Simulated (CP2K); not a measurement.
# C2H8BN (SMILES BN(C)C): revPBE-D3(BJ)/TZV2P-MOLOPT-PBE-GTH (core potential)

What is the energy change on altering one bond length of C2H8BN at revPBE-D3(BJ)/TZV2P-MOLOPT-PBE-GTH (core potential)? 

The calculation is run with CP2K 2026.2.

2 further runs of the same task are left out: 1 that didn't finish, 1 set aside as unsound or not needed.

### Step 1. Starting point

C2H8BN has 12 atoms, charge 0, and is taken as a singlet. SMILES: `BN(C)C`. Geometry: relaxed at PBE0-D4/def2-TZVP.

Bond lengths: B1–N2 1.385 Å, N2–C3 1.445 Å, N2–C4 1.445 Å, B1–H5 1.198 Å, B1–H6 1.198 Å, C3–H7 1.096 Å, C3–H8 1.088 Å, C3–H9 1.096 Å, C4–H10 1.096 Å, C4–H11 1.088 Å, C4–H12 1.096 Å. Some angles: B1–N2–C3 123.4°, B1–N2–C4 123.4°, C3–N2–C4 113.1°, N2–B1–H5 118.9°, N2–B1–H6 118.9°, N2–C3–H7 110.9°, N2–C3–H8 109.9°, N2–C3–H9 110.9°, N2–C4–H10 110.9°, N2–C4–H11 109.9°.

### Step 2. The energy at revPBE-D3(BJ)/TZV2P-MOLOPT-PBE-GTH (core potential)

molecule.xyz reads:

```xyz
12

B     -0.114400     1.570600     0.019700
N     -0.008500     0.190000     0.004900
C     -0.578000    -0.663300     1.022900
C      0.682700    -0.544600    -1.030100
H      0.389000     2.200100    -0.866100
H     -0.706400     2.097000     0.918000
H     -1.301000    -1.362400     0.586800
H     -1.083500    -0.057600     1.772800
H      0.201000    -1.257500     1.514800
H      0.002400    -1.239300    -1.536500
H      1.089600     0.147000    -1.765500
H      1.504000    -1.135200    -0.607700
```

qs.inp reads:

```
&GLOBAL
  PROJECT qs
  RUN_TYPE ENERGY
  PRINT_LEVEL MEDIUM
&END GLOBAL

&FORCE_EVAL
  METHOD Quickstep
  &DFT
    BASIS_SET_FILE_NAME BASIS_MOLOPT_UZH
    POTENTIAL_FILE_NAME POTENTIAL_UZH
    &QS
      METHOD GPW
      EPS_DEFAULT 1.0E-10
    &END QS
    &MGRID
      CUTOFF 400
      REL_CUTOFF 50
      NGRIDS 4
    &END MGRID
    &POISSON
      PERIODIC NONE
      POISSON_SOLVER MULTIPOLE
    &END POISSON
    &SCF
      SCF_GUESS ATOMIC
      EPS_SCF 1.0E-06
      MAX_SCF 30
      &OT
        MINIMIZER CG
        PRECONDITIONER FULL_ALL
      &END OT
      &OUTER_SCF
        EPS_SCF 1.0E-06
        MAX_SCF 5
      &END OUTER_SCF
    &END SCF
    &XC
      &XC_FUNCTIONAL
        &PBE
          PARAMETRIZATION REVPBE
        &END PBE
      &END XC_FUNCTIONAL
      &VDW_POTENTIAL
        POTENTIAL_TYPE PAIR_POTENTIAL
        &PAIR_POTENTIAL
          TYPE DFTD3(BJ)
          PARAMETER_FILE_NAME dftd3.dat
          REFERENCE_FUNCTIONAL revPBE
          R_CUTOFF 15
        &END PAIR_POTENTIAL
      &END VDW_POTENTIAL
    &END XC
    &PRINT
      &MOMENTS
        PERIODIC F
        REFERENCE COM
        MAX_MOMENT 1
      &END MOMENTS
      &MO_CUBES
        NLUMO 5
        NHOMO -1
        WRITE_CUBE F
      &END MO_CUBES
      &HIRSHFELD OFF
      &END HIRSHFELD
    &END PRINT
  &END DFT
  &SUBSYS
    &CELL
      ABC 9.8 10.6 10.5
      PERIODIC NONE
    &END CELL
    &TOPOLOGY
      COORD_FILE_NAME molecule.xyz
      COORD_FILE_FORMAT XYZ
      &CENTER_COORDINATES
      &END CENTER_COORDINATES
    &END TOPOLOGY
    &KIND B
      BASIS_SET TZV2P-MOLOPT-PBE-GTH-q3
      POTENTIAL GTH-PBE-q3
    &END KIND
    &KIND N
      BASIS_SET TZV2P-MOLOPT-PBE-GTH-q5
      POTENTIAL GTH-PBE-q5
    &END KIND
    &KIND C
      BASIS_SET TZV2P-MOLOPT-PBE-GTH-q4
      POTENTIAL GTH-PBE-q4
    &END KIND
    &KIND H
      BASIS_SET TZV2P-MOLOPT-PBE-GTH-q1
      POTENTIAL GTH-PBE-q1
    &END KIND
  &END SUBSYS
&END FORCE_EVAL
```

Started as:

```sh
OMP_NUM_THREADS=1 cp2k.psmp -i qs.inp > qs.out 2>&1
```

Log:

```text
CP2K| version string:                                       CP2K version 2026.2
[...]
 GLOBAL| Method name                                                        CP2K
[...]
 GLOBAL| Run type                                                         ENERGY
[...]
 DFT| Spin restricted Kohn-Sham (RKS) calculation                            RKS
 DFT| Multiplicity                                                             1
[...]
 DFT| Charge                                                                   0
[...]
 FUNCTIONAL| PBE:
[...]
 QS| Method:                                                                 GPW
[...]
 QS| Density cutoff [a.u.]:                                                200.0
[...]
 QS| Relative density cutoff [a.u.]:                                        25.0
[...]
                             - Atoms:                                         12
[...]
                             - Spherical basis functions:                    228
[...]
 Number of electrons:                                                         24
[...]
     1 OT CG       0.15E+00    2.7     0.15325296       -25.1731015128 -2.52E+01
[...]
    29 OT CG       0.84E-01    2.2     0.00000077       -28.9936020123 -1.95E-10
  *** SCF run converged in    29 steps ***
[...]
  Overlap energy of the core charge distribution:               0.00000610012979
  Self energy of the core charge distribution:                -68.81577228749245
  Core Hamiltonian energy:                                     21.92402885038225
  Hartree energy:                                              27.98471710471157
  Exchange-correlation energy:                                -10.06661326200676
  Dispersion energy:                                           -0.01996851804134
  Total energy:                                               -28.99360201231693
[...]
                     Mulliken Population Analysis
 #  Atom  Element  Kind  Atomic population                           Net charge
       1     B        1          2.741907                              0.258093
       2     N        2          5.499512                             -0.499512
       3     C        3          3.681531                              0.318469
       4     C        3          3.681720                              0.318280
       5     H        4          1.052428                             -0.052428
       6     H        4          1.052494                             -0.052494
       7     H        4          1.043354                             -0.043354
       8     H        4          1.058460                             -0.058460
       9     H        4          1.043435                             -0.043435
      10     H        4          1.043222                             -0.043222
      11     H        4          1.058607                             -0.058607
      12     H        4          1.043329                             -0.043329
[...]
  Dipole moment [Debye]
    X=  0.1614708E+00 Y= -0.2094916E+01 Z= -0.2210202E-01  Total=      2.1012456
[...]
 WARNING : did not converge in ot_eigensolver
 number of iterations          299  exceeded maximum
 current gradient / target gradient   3.4938687276321899E-004  /    1.0000000000000001E-005
[...]
 HOMO - LUMO gap [eV] :    5.542242
 ENERGY| Total FORCE_EVAL ( QS ) energy [hartree]            -28.993602012316931
[...]
```

It took 2 min on 1 thread of Intel Xeon at 2.70GHz, shared host; peak memory 0.87 GiB.

### Step 3. The distorted shape, same level

gas.inp reads:

```
&GLOBAL
   PROJECT gas
   RUN_TYPE ENERGY
   PRINT_LEVEL MEDIUM
&END GLOBAL

&FORCE_EVAL
   METHOD QS
   &DFT
      BASIS_SET_FILE_NAME BASIS_MOLOPT_UZH
      POTENTIAL_FILE_NAME POTENTIAL_UZH
      CHARGE 0
      MULTIPLICITY 1
      &QS
         METHOD GPW
         EPS_DEFAULT 1.0E-10
      &END QS
      &MGRID
         CUTOFF 400
         REL_CUTOFF 50
         NGRIDS 4
      &END MGRID
      &POISSON
         PERIODIC NONE
         POISSON_SOLVER MULTIPOLE
      &END POISSON
      &SCF
         SCF_GUESS ATOMIC
         EPS_SCF 1.0E-06
         MAX_SCF 50
         &OT ON
            MINIMIZER DIIS
            PRECONDITIONER FULL_SINGLE_INVERSE
         &END OT
         &OUTER_SCF
            EPS_SCF 1.0E-06
            MAX_SCF 10
         &END OUTER_SCF
      &END SCF
      &XC
         &XC_FUNCTIONAL
            &PBE
               PARAMETRIZATION REVPBE
            &END PBE
         &END XC_FUNCTIONAL
         &VDW_POTENTIAL
            POTENTIAL_TYPE PAIR_POTENTIAL
            &PAIR_POTENTIAL
               TYPE DFTD3(BJ)
               PARAMETER_FILE_NAME dftd3.dat
               REFERENCE_FUNCTIONAL revPBE
               R_CUTOFF 15
            &END PAIR_POTENTIAL
         &END VDW_POTENTIAL
      &END XC
      &PRINT
         &MOMENTS
            PERIODIC F
            REFERENCE COM
            MAX_MOMENT 1
         &END MOMENTS
         &MO_CUBES
            NLUMO 3
            NHOMO -1
            WRITE_CUBE F
         &END MO_CUBES
         &HIRSHFELD OFF
         &END HIRSHFELD
      &END PRINT
   &END DFT
   &SUBSYS
      &CELL
         ABC [angstrom] 9.8 10.6 10.8
         PERIODIC NONE
      &END CELL
      &COORD
         B      0.037249     1.388891    -0.205268
         N      0.143149     0.008291    -0.220068
         C     -0.426351    -0.845009     0.797932
         C      0.834349    -0.726309    -1.255068
         H      0.540649     2.018391    -1.091068
         H     -0.554751     1.915291     0.693032
         H     -1.149351    -1.544109     0.361832
         H     -1.083500    -0.057600     1.772800
         H      0.352649    -1.439209     1.289832
         H      0.154049    -1.421009    -1.761468
         H      1.241249    -0.034709    -1.990468
         H      1.655649    -1.316909    -0.832668
      &END COORD
      &TOPOLOGY
         &CENTER_COORDINATES
         &END CENTER_COORDINATES
      &END TOPOLOGY
      &KIND B
         BASIS_SET TZV2P-MOLOPT-PBE-GTH-q3
         POTENTIAL GTH-PBE-q3
      &END KIND
      &KIND N
         BASIS_SET TZV2P-MOLOPT-PBE-GTH-q5
         POTENTIAL GTH-PBE-q5
      &END KIND
      &KIND C
         BASIS_SET TZV2P-MOLOPT-PBE-GTH-q4
         POTENTIAL GTH-PBE-q4
      &END KIND
      &KIND H
         BASIS_SET TZV2P-MOLOPT-PBE-GTH-q1
         POTENTIAL GTH-PBE-q1
      &END KIND
   &END SUBSYS
&END FORCE_EVAL
```

Started as:

```sh
OMP_NUM_THREADS=1 cp2k.psmp -i gas.inp > gas.out 2>&1
```

Log:

```text
CP2K| version string:                                       CP2K version 2026.2
[...]
 GLOBAL| Method name                                                        CP2K
[...]
 GLOBAL| Run type                                                         ENERGY
[...]
 DFT| Spin restricted Kohn-Sham (RKS) calculation                            RKS
 DFT| Multiplicity                                                             1
[...]
 DFT| Charge                                                                   0
[...]
 FUNCTIONAL| PBE:
[...]
 QS| Method:                                                                 GPW
[...]
 QS| Density cutoff [a.u.]:                                                200.0
[...]
 QS| Relative density cutoff [a.u.]:                                        25.0
[...]
                             - Atoms:                                         12
[...]
                             - Spherical basis functions:                    228
[...]
 Number of electrons:                                                         24
[...]
     1 OT DIIS     0.80E-01    2.2     0.11778185       -25.2154869188 -2.52E+01
[...]
     3 OT DIIS     0.80E-01    2.9     0.00000040       -28.9586881322 -1.98E-09
  *** SCF run converged in     3 steps ***
[...]
  Overlap energy of the core charge distribution:               0.00000576500009
  Self energy of the core charge distribution:                -68.81577228749245
  Core Hamiltonian energy:                                     21.68606589339945
  Hartree energy:                                              28.16922131683522
  Exchange-correlation energy:                                 -9.97776099526411
  Dispersion energy:                                           -0.02044782469166
  Total energy:                                               -28.95868813221347
[...]
                     Mulliken Population Analysis
 #  Atom  Element  Kind  Atomic population                           Net charge
       1     B        1          2.749612                              0.250388
       2     N        2          5.562038                             -0.562038
       3     C        3          3.676771                              0.323229
       4     C        3          3.685936                              0.314064
       5     H        4          1.054358                             -0.054358
       6     H        4          1.046882                             -0.046882
       7     H        4          1.032115                             -0.032115
       8     H        4          1.018851                             -0.018851
       9     H        4          1.032285                             -0.032285
      10     H        4          1.042728                             -0.042728
      11     H        4          1.055711                             -0.055711
      12     H        4          1.042714                             -0.042714
[...]
  Dipole moment [Debye]
    X=  0.3004169E+00 Y= -0.2126876E+01 Z= -0.2429351E+00  Total=      2.1616819
[...]
 HOMO - LUMO gap [eV] :    5.570832
 ENERGY| Total FORCE_EVAL ( QS ) energy [hartree]            -28.958688132213467
[...]
```

Wall time 2.4 min (1 thread of Intel Xeon at 2.70GHz, shared host); peak memory 0.9 GiB.

### Step 4. Results

At revPBE-D3(BJ)/TZV2P-MOLOPT-PBE-GTH (core potential):

```
                                                         quantity          value
                                        first shape: total energy   -28.99360 Eh
                                       first shape: dipole moment         2.10 D
                                         first shape: HOMO energy       -6.11 eV
                                         first shape: LUMO energy       -0.56 eV
                                       first shape: HOMO–LUMO gap        5.54 eV
                                   first shape: dispersion energy  -52.43 kJ/mol
                                    distorted shape: total energy   -28.95869 Eh
                                   distorted shape: dipole moment         2.16 D
                                     distorted shape: HOMO energy       -6.16 eV
                                     distorted shape: LUMO energy       -0.59 eV
                                   distorted shape: HOMO–LUMO gap        5.57 eV
                               distorted shape: dispersion energy  -53.69 kJ/mol
energy change with the C3–H8 bond stretched from 1.088 to 1.415 Å       0.950 eV
```

With the C3–H8 bond stretched from 1.088 to 1.415 Å the energy rises by 0.95 eV (21.9 kcal/mol). The first shape isn't relaxed at this level, so the change isn't measured from a minimum.
